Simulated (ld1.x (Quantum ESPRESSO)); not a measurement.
# Ytterbium: generating and testing an ultrasoft potential

Aim: build the potential from the settings below, then test how well it stands in for the atom: other configurations, scattering, ghost states and the plane-wave cutoff that it needs.

Program: ld1.x (Quantum ESPRESSO) 7.5. Reference atom: PBE, scalar-relativistic, spherical and spin-unpolarised. All values are calculated.

**1. The design**

Typed settings, in words:

```
element                 : ytterbium (Yb, Z = 70)
type                    : ultrasoft
frozen core             : [Kr] 4d10
valence charge          : 24
reference configuration : 4f14 5s2 5p6 5d0 6s1.75 6p0.25
partial waves           : 5s (bound): rcut 1.55, rcutus 1.90 bohr; 6s (bound): rcut 1.55, rcutus 1.90 bohr; 5p (bound): rcut 1.95, rcutus 2.25 bohr; 6p (bound): rcut 1.95, rcutus 2.25 bohr; 5d (bound, empty): rcut 1.85, rcutus 2.50 bohr; 5d channel at 4.35 Ry: rcut 1.85, rcutus 2.50 bohr; 4f (bound): rcut 0.90, rcutus 0.95 bohr; 4f channel at 2.3 Ry: rcut 0.90, rcutus 0.95 bohr
local potential         : all-electron potential smoothed inside 1.20 bohr (lloc = -1)
core correction         : not asked for
augmentation charge     : PSQ, inside the norm-conserving radii
```

An earlier all-electron run gives the scale for the radii.

All-electron outer shells of the reference configuration (PBE, scalar-relativistic, ld1.x):

```csv
shell,level (eV),outermost node (bohr),outermost maximum (bohr)
4p,-338.66,0.26,0.48
4d,-178.34,0.24,0.49
5s,-55.35,0.58,1.07
5p,-27.85,0.62,1.24
6s,-4.16,1.46,3.24
4f,-3.43,–,0.49
6p,-1.30,1.81,4.60
5d,-0.95,0.70,2.09
```

**2. The generation run**

Yb.in reads:

```
 &input
   title='Yb', zed=70., rel=1, dft='PBE', iswitch=3,
   config='[Xe] 4f14 5d0 6s1.75 6p0.25',
   nld=4, rlderiv=2.70, eminld=-6.0, emaxld=5.0, deld=0.02
 /
 &inputp
   pseudotype=3, tm=.true., lloc=-1, rcloc=1.20,
   nlcc=.false.,
   which_augfun='PSQ', rmatch_augfun_nc=.true.,
   file_pseudopw='Yb.UPF', file_wfcaegen='ae.wfc', file_wfcncgen='nc.wfc', file_beta='beta', file_chi='chi', file_wfcusgen='us.wfc'
 /
8
5S  1  0   2.00   0.00  1.55  1.90  0.0
6S  2  0   1.75   0.00  1.55  1.90  0.0
5P  2  1   6.00   0.00  1.95  2.25  0.0
6P  3  1   0.25   0.00  1.95  2.25  0.0
5D  3  2   0.00   0.00  1.85  2.50  0.0
5D  3  2   0.00   4.35  1.85  2.50  0.0
4F  4  3  14.00   0.00  0.90  0.95  0.0
4F  4  3   0.00   2.30  0.90  0.95  0.0
 &test
   configts(1)='4f14 5s2 5p6 5d0 6s1.75 6p0.25'
 /
```

Run with:

```console
ld1.x < Yb.in > Yb.out
```

What the program wrote to Yb.out (without the banner and most projector matrices):

```text
     Program LD1 v.7.5
     --------------------------- All-electron run ----------------------------

     Yb
     scalar relativistic calculation

     atomic number is 70.00
     dft =PBE   lsd =0 sic =0 latt =0  beta=0.20 tr2=1.0E-14
     Exchange-correlation= PBE
                           (   1   4   3   4   0   0   0)
     mesh =1269 r(mesh) =  99.63413 a.u. xmin = -7.00 dx = 0.01250
     1 Ry =  13.60569312 eV, c = 137.03599908

     n l     nl                  e(Ry)          e(Ha)          e(eV)
     1 0     1S 1( 2.00)     -4501.5150     -2250.7575    -61246.2319
     2 0     2S 1( 2.00)      -762.6859      -381.3429    -10376.8697
     2 1     2P 1( 6.00)      -672.1192      -336.0596     -9144.6481
     3 0     3S 1( 2.00)      -171.9312       -85.9656     -2339.2435
     3 1     3P 1( 6.00)      -144.6355       -72.3178     -1967.8669
     4 0     4S 1( 2.00)       -33.8482       -16.9241      -460.5288
     4 1     4P 1( 6.00)       -24.8911       -12.4455      -338.6602
     3 2     3D 1(10.00)      -111.4292       -55.7146     -1516.0709
     5 0     5S 1( 2.00)        -4.0683        -2.0342       -55.3524
     5 1     5P 1( 6.00)        -2.0468        -1.0234       -27.8479
     4 2     4D 1(10.00)       -13.1079        -6.5540      -178.3424
     4 3     4F 1(14.00)        -0.2518        -0.1259        -3.4261
     5 2     5D 1( 0.00)        -0.0697        -0.0348        -0.9481
     6 0     6S 1( 1.75)        -0.3060        -0.1530        -4.1636
     6 1     6P 1( 0.25)        -0.0954        -0.0477        -1.2979

     final scf error:  7.3E-16 reached in  39 iterations

     Etot =  -28119.566015 Ry,  -14059.783007 Ha, -382586.185950 eV

     Ekin =   30648.206071 Ry,   15324.103035 Ha,  416990.086568 eV
     Encl =  -69222.409726 Ry,  -34611.204863 Ha, -941818.863964 eV
     Eh   =   11040.172593 Ry,    5520.086297 Ha,  150209.200330 eV
     Exc  =    -585.534953 Ry,    -292.767477 Ha,   -7966.608884 eV

     normalization and overlap integrals

     s(1S/1S) =  1.000000  <r> =   0.0197  <r2> =    0.0005  r(max) =   0.0123
     s(2S/2S) =  1.000000  <r> =   0.0833  <r2> =    0.0082  r(max) =   0.0708
     s(2P/2P) =  1.000000  <r> =   0.0741  <r2> =    0.0067  r(max) =   0.0572
     s(3S/3S) =  1.000000  <r> =   0.2167  <r2> =    0.0537  r(max) =   0.1997
     s(3P/3P) =  1.000000  <r> =   0.2162  <r2> =    0.0542  r(max) =   0.1972
     s(4S/4S) =  1.000000  <r> =   0.4879  <r2> =    0.2688  r(max) =   0.4557
     s(4P/4P) =  1.000000  <r> =   0.5182  <r2> =    0.3057  r(max) =   0.4790
     s(3D/3D) =  1.000000  <r> =   0.1961  <r2> =    0.0451  r(max) =   0.1595
     s(5S/5S) =  1.000000  <r> =   1.2082  <r2> =    1.6465  r(max) =   1.0661
     s(5P/5P) =  1.000000  <r> =   1.4501  <r2> =    2.4042  r(max) =   1.2386
     s(4D/4D) =  1.000000  <r> =   0.5601  <r2> =    0.3644  r(max) =   0.4912
     s(4F/4F) =  1.000001  <r> =   0.7904  <r2> =    0.8824  r(max) =   0.4851
     s(5D/5D) =  1.000000  <r> =   3.7509  <r2> =   18.8070  r(max) =   2.0939
     s(6S/6S) =  1.000000  <r> =   3.8967  <r2> =   17.3692  r(max) =   3.2430
     s(6P/6P) =  1.000000  <r> =   5.8072  <r2> =   39.2791  r(max) =   4.6021

     ------------------------ End of All-electron run ------------------------

     --------------------- Generating US pseudopotential ---------------------

      Generating local potential from pseudized AE potential:
      Matching radius rcloc =   1.2000

      Local pseudo, rcloc= 1.193 Estimated cut-off energy=    17.51 Ry
      Wfc-us  5S rcutus= 1.918  Estimated cut-off energy=    14.88 Ry
      Wfc-us  6S rcutus= 1.918  Estimated cut-off energy=    29.83 Ry
      Wfc-us  5P rcutus= 2.229  Estimated cut-off energy=    17.02 Ry
      Wfc-us  6P rcutus= 2.229  Estimated cut-off energy=    31.11 Ry
      Wfc-us  5D rcutus= 2.526  Estimated cut-off energy=    17.53 Ry
      Wfc-us  5D rcutus= 2.526  Estimated cut-off energy=    17.36 Ry
      Wfc-us  4F rcutus= 0.953  Estimated cut-off energy=   173.44 Ry
      Wfc-us  4F rcutus= 0.953  Estimated cut-off energy=   205.82 Ry

     Q pseudized with Bessel functions
     Expected ecutrho=     831.0130 due to l1=  3   l2=  3

     ------------------- End of pseudopotential generation -------------------

     [... the all-electron block is printed once more ...]


     Computing logarithmic derivative in   2.70547
     Computing logarithmic derivative in   2.70547
     Computing the partial wave expansion
     R is outside the sphere for l=    0 j= 0.00
     R is outside the sphere for l=    0 j= 0.00
     R is outside the sphere for l=    1 j= 0.00
     R is outside the sphere for l=    1 j= 0.00
     R is outside the sphere for l=    2 j= 0.00
     R is outside the sphere for l=    2 j= 0.00
     R is outside the sphere for l=    3 j= 0.00
     R is outside the sphere for l=    3 j= 0.00

     ---------------------- Testing the pseudopotential ----------------------

     Yb
     scalar relativistic calculation

     atomic number is 70.00   valence charge is 24.00
     dft =PBE   lsd =0 sic =0 latt =0  beta=0.20 tr2=1.0E-14
     mesh =1269 r(mesh) =  99.63413 xmin = -7.00 dx = 0.01250

     n l     nl             e AE (Ry)        e PS (Ry)    De AE-PS (Ry)
     4 3     4F   1(14.00)       -0.25182       -0.25183        0.00001
     1 0     5S   1( 2.00)       -4.06832       -4.06825       -0.00008
     2 1     5P   1( 6.00)       -2.04678       -2.04673       -0.00005
     3 2     5D   1( 0.00)       -0.06969       -0.06966       -0.00002
     2 0     6S   1( 1.75)       -0.30602       -0.30601       -0.00001
     3 1     6P   1( 0.25)       -0.09539       -0.09539       -0.00000

     eps = 7.0E-15  iter = 15

     Etot =  -28119.566015 Ry,  -14059.783007 Ha, -382586.185950 eV
     Etotps =  -517.595109 Ry,    -258.797555 Ha,   -7042.240220 eV

     Ekin =     229.863508 Ry,     114.931754 Ha,    3127.452344 eV
     Encl =   -1336.432010 Ry,    -668.216005 Ha,  -18183.083805 eV
     Ehrt =     507.513888 Ry,     253.756944 Ha,    6905.078216 eV
     Ecxc =     -46.823752 Ry,     -23.411876 Ha,    -637.069595 eV
     Epseu=     128.283256 Ry,      64.141628 Ha,    1745.382620 eV

     ---------------------- End of pseudopotential test ----------------------
```

Run time: 2.7 s. Hardware: 1 thread of Neoverse-V1, shared host. This counts the later configuration tests of the new file too.

Partial waves on a coarse radial grid (AE all-electron, PS pseudo):

| r (bohr) | 6p AE | 6p PS |
| --- | --- | --- |
| 0.125 | -0.0516 | -0.0130 |
| 0.250 | 0.0036 | -0.0497 |
| 0.375 | 0.0929 | -0.1036 |
| 0.500 | 0.0696 | -0.1653 |
| 0.625 | -0.0080 | -0.2241 |
| 0.750 | -0.0849 | -0.2705 |
| 0.875 | -0.1392 | -0.2974 |
| 1.000 | -0.1669 | -0.3013 |
| 1.125 | -0.1717 | -0.2828 |
| 1.250 | -0.1588 | -0.2457 |
| 1.375 | -0.1334 | -0.1959 |
| 1.500 | -0.0999 | -0.1399 |
| 1.625 | -0.0614 | -0.0833 |
| 1.750 | -0.0205 | -0.0301 |
| 1.875 | 0.0211 | 0.0181 |
| 2.000 | 0.0622 | 0.0617 |
| 2.125 | 0.1020 | 0.1020 |
| 2.250 | 0.1399 | 0.1399 |
| 2.375 | 0.1756 | 0.1756 |
| 2.500 | 0.2090 | 0.2090 |
| 2.625 | 0.2400 | 0.2400 |
| 2.750 | 0.2686 | 0.2686 |
| 2.875 | 0.2949 | 0.2949 |
| 3.000 | 0.3188 | 0.3188 |
| 3.125 | 0.3405 | 0.3405 |
| 3.250 | 0.3600 | 0.3600 |

**3. Transferability test**

Yb.test.in reads:

```
 &input
   title='Yb', zed=70., rel=1, dft='PBE', iswitch=2,
   config='[Xe] 4f14 5d0 6s1.75 6p0.25'
 /
 &test
   file_pseudo='Yb.UPF', nconf=8,
   configts(1)='4f14 5s2 5p6 5d0 6s1.75 6p0.25',
   configts(2)='4f14 5s2 5p6 5d0 6s2 6p0',
   configts(3)='4f14 5s2 5p6 5d0 6s1 6p0',
   configts(4)='4f14 5s2 5p6 5d0 6s0 6p0',
   configts(5)='4f13 5s2 5p6 5d1 6s2 6p0',
   configts(6)='4f14 5s1 5p6 5d0 6s2 6p0',
   configts(7)='4f14 5s2 5p6 5d0 6s1 6p1',
   configts(8)='4f14 5s2 5p6 5d1 6s0 6p0'
 /
```

Run with:

```console
ld1.x < Yb.test.in > Yb.test.out
```

Yb.test.out, the pseudopotential blocks:

```text
     ---------------------- Testing the pseudopotential ----------------------

     Yb
     scalar relativistic calculation

     atomic number is 70.00   valence charge is 24.00
     dft =PBE   lsd =0 sic =0 latt =0  beta=0.20 tr2=1.0E-14
     mesh =1269 r(mesh) =  99.63413 xmin = -7.00 dx = 0.01250

     n l     nl             e AE (Ry)        e PS (Ry)    De AE-PS (Ry)
     4 3     4F   1(14.00)       -0.25182       -0.25183        0.00001
     1 0     5S   1( 2.00)       -4.06832       -4.06825       -0.00008
     2 1     5P   1( 6.00)       -2.04678       -2.04673       -0.00005
     3 2     5D   1( 0.00)       -0.06969       -0.06966       -0.00002
     2 0     6S   1( 1.75)       -0.30602       -0.30601       -0.00001
     3 1     6P   1( 0.25)       -0.09539       -0.09539       -0.00000

     eps = 6.9E-15  iter = 15

     Etot =  -28119.566015 Ry,  -14059.783007 Ha, -382586.185950 eV
     Etotps =  -517.595109 Ry,    -258.797555 Ha,   -7042.240220 eV

     Ekin =     229.863508 Ry,     114.931754 Ha,    3127.452344 eV
     Encl =   -1336.432010 Ry,    -668.216005 Ha,  -18183.083804 eV
     Ehrt =     507.513888 Ry,     253.756944 Ha,    6905.078216 eV
     Ecxc =     -46.823752 Ry,     -23.411876 Ha,    -637.069595 eV
     Epseu=     128.283256 Ry,      64.141628 Ha,    1745.382620 eV

     ---------------------- End of pseudopotential test ----------------------

     ---------------------- Testing the pseudopotential ----------------------

     Yb
     [...]
     n l     nl             e AE (Ry)        e PS (Ry)    De AE-PS (Ry)
     4 3     4F   1(14.00)       -0.22136       -0.22100       -0.00037
     1 0     5S   1( 2.00)       -4.03678       -4.03679        0.00001
     2 1     5P   1( 6.00)       -2.01541       -2.01565        0.00023
     3 2     5D   1( 0.00)       -0.04894       -0.04898        0.00004
     2 0     6S   1( 2.00)       -0.28800       -0.28803        0.00003
     3 1     6P   1( 0.00)       -0.08127       -0.08128        0.00001

     eps = 4.9E-15  iter = 15

     Etot =  -28119.618122 Ry,  -14059.809061 Ha, -382586.894904 eV
     Etotps =  -517.647248 Ry,    -258.823624 Ha,   -7042.949599 eV
     dEtot_ae =      -0.052107 Ry
     dEtot_ps =      -0.052138 Ry,   Delta E=       0.000031 Ry

     [...]
     ---------------------- End of pseudopotential test ----------------------

     ---------------------- Testing the pseudopotential ----------------------

     Yb
     [...]
     n l     nl             e AE (Ry)        e PS (Ry)    De AE-PS (Ry)
     4 3     4F   1(14.00)       -0.71593       -0.71818        0.00225
     1 0     5S   1( 2.00)       -4.53711       -4.53535       -0.00176
     2 1     5P   1( 6.00)       -2.51482       -2.51291       -0.00191
     3 2     5D   1( 0.00)       -0.47471       -0.47394       -0.00076
     2 0     6S   1( 1.00)       -0.68165       -0.68139       -0.00026
     3 1     6P   1( 0.00)       -0.40642       -0.40633       -0.00010

     eps = 2.4E-15  iter = 13

     Etot =  -28119.138079 Ry,  -14059.569039 Ha, -382580.363581 eV
     Etotps =  -517.167084 Ry,    -258.583542 Ha,   -7036.416632 eV
     dEtot_ae =       0.427936 Ry
     dEtot_ps =       0.428026 Ry,   Delta E=      -0.000090 Ry

     [...]
     ---------------------- End of pseudopotential test ----------------------
```

5 tests gave no usable energy difference (4f14 5s2 5p6 5d0 6s0 6p0; 4f13 5s2 5p6 5d1 6s2 6p0; 4f14 5s1 5p6 5d0 6s2 6p0; 4f14 5s2 5p6 5d0 6s1 6p1; others); the test run stopped with "negative rho".

Excitation and ionisation energies from 4f14 5s2 5p6 5d0 6s1.75 6p0.25, with the error of the potential.

```tsv
valence configuration	charge	ΔE all-electron (eV)	error AE − PS (meV)
4f14 5s2 5p6 5d0 6s2 6p0	0	-0.709	+0.4
4f14 5s2 5p6 5d0 6s1 6p0	+1	5.822	-1.2
```

**4. Does it scatter like the atom?**

Taken from the files of the generation run. The phase is arctan(r·u′/u) with u = r·R, unwrapped, with energies in Ry. A pole is an energy at which the radial function vanishes at the test radius. The pseudo phase is shifted by a multiple of π to meet the all-electron one at the reference energy. Levels narrower than the energy grid can be missing from the poles. Left out: p, where the overlap operator is not positive , so their phases aren't trusted. The last column is the largest difference on the grid between −1 and +1 Ry.

| channel | radius (bohr) | reference (Ry) | poles AE | poles PS | window around the reference with phases within 0.05 rad (Ry) | largest difference near zero (rad) |
| --- | --- | --- | --- | --- | --- | --- |
| s | 2.71 | -0.31 | -4.02, 2.93 | -4.57, -4.02, 2.95 | above -4.6 | 0.001 |
| d | 2.71 | -0.07 | 0.96 | 0.95 | the whole range | 0.003 |
| f | 2.71 | -0.25 | -0.22, 4.21 | -0.22, 4.21 | the whole range | 0.001 |

Phases (rad) along the scan:

| E (Ry) | d AE | d PS | f AE | f PS |
| --- | --- | --- | --- | --- |
| -6.00 | 1.418 | 1.418 | 1.430 | 1.430 |
| -5.48 | 1.411 | 1.410 | 1.424 | 1.424 |
| -4.96 | 1.402 | 1.402 | 1.418 | 1.418 |
| -4.44 | 1.392 | 1.391 | 1.410 | 1.410 |
| -3.92 | 1.380 | 1.379 | 1.402 | 1.402 |
| -3.40 | 1.365 | 1.364 | 1.392 | 1.392 |
| -2.88 | 1.345 | 1.344 | 1.380 | 1.380 |
| -2.36 | 1.318 | 1.317 | 1.366 | 1.366 |
| -1.84 | 1.278 | 1.277 | 1.347 | 1.347 |
| -1.32 | 1.211 | 1.209 | 1.321 | 1.321 |
| -0.80 | 1.061 | 1.059 | 1.279 | 1.279 |
| -0.28 | 0.457 | 0.456 | 0.279 | 0.278 |
| 0.24 | -1.128 | -1.129 | -1.902 | -1.902 |
| 0.76 | -1.508 | -1.511 | -2.024 | -2.024 |
| 1.28 | -1.644 | -1.648 | -2.267 | -2.266 |
| 1.80 | -1.740 | -1.746 | -2.979 | -2.978 |
| 2.32 | -1.849 | -1.857 | -4.029 | -4.029 |
| 2.84 | -2.037 | -2.049 | -4.425 | -4.425 |
| 3.36 | -2.548 | -2.570 | -4.583 | -4.583 |
| 3.88 | -3.735 | -3.742 | -4.671 | -4.671 |
| 4.40 | -4.290 | -4.290 | -4.734 | -4.734 |
| 4.92 | -4.478 | -4.480 | -4.790 | -4.790 |

**5. Plane-wave convergence, by spherical Bessel functions**

This step uses the generator's waves and projectors in a separate script. Basis: spherical Bessel functions vanishing at 20 bohr, q² up to the cutoff; potential fixed at the reference.

No cutoffs are read. The overlap operator is not positive in p (lowest eigenvalue -0.268), so the test is not defined there. Ghost test: ghost state, bound below the all-electron valence or empty levels of the same l: s at -62.2 eV (p not tested).

**6. Results**

```
                                                quantity                                                      value
                                                 cutoffs                                             not determined
                                            bound ghosts                                             s at -62.17 eV
                            largest test error (AE − PS)  -1.2 meV, for 4f14 5s2 5p6 5d0 6s1 6p0 (5 tests unsolved)
largest phase difference near zero energy, channels read                                                  0.003 rad
         lowest eigenvalue of the overlap (Bessel basis)                                                 -0.268 (p)
               density cutoff estimated by the generator                                                     831 Ry
```

**Reading.** It has a bound ghost (s), a state that the atom doesn't have, and that rules the file out. The overlap operator is not positive definite in p, so a plane-wave run would break down once the basis is large enough. The worst unpolarised test, 4f14 5s2 5p6 5d0 6s1 6p0, is off by 1.2 meV on 5.8 eV; by total energies transferability rates as very good where solved. Atomic tests can pass in spite of a ghost, since they solve only for the levels asked. The test run broke off, so later configurations gave nothing; the verdict rests on few tests. No cutoffs are read. Near zero energy the phases of the channels with partial waves that could be evaluated agree within 0.003 rad. The pseudo curves have a pole with no partner nearby in the atom's: s at -4.57 Ry.
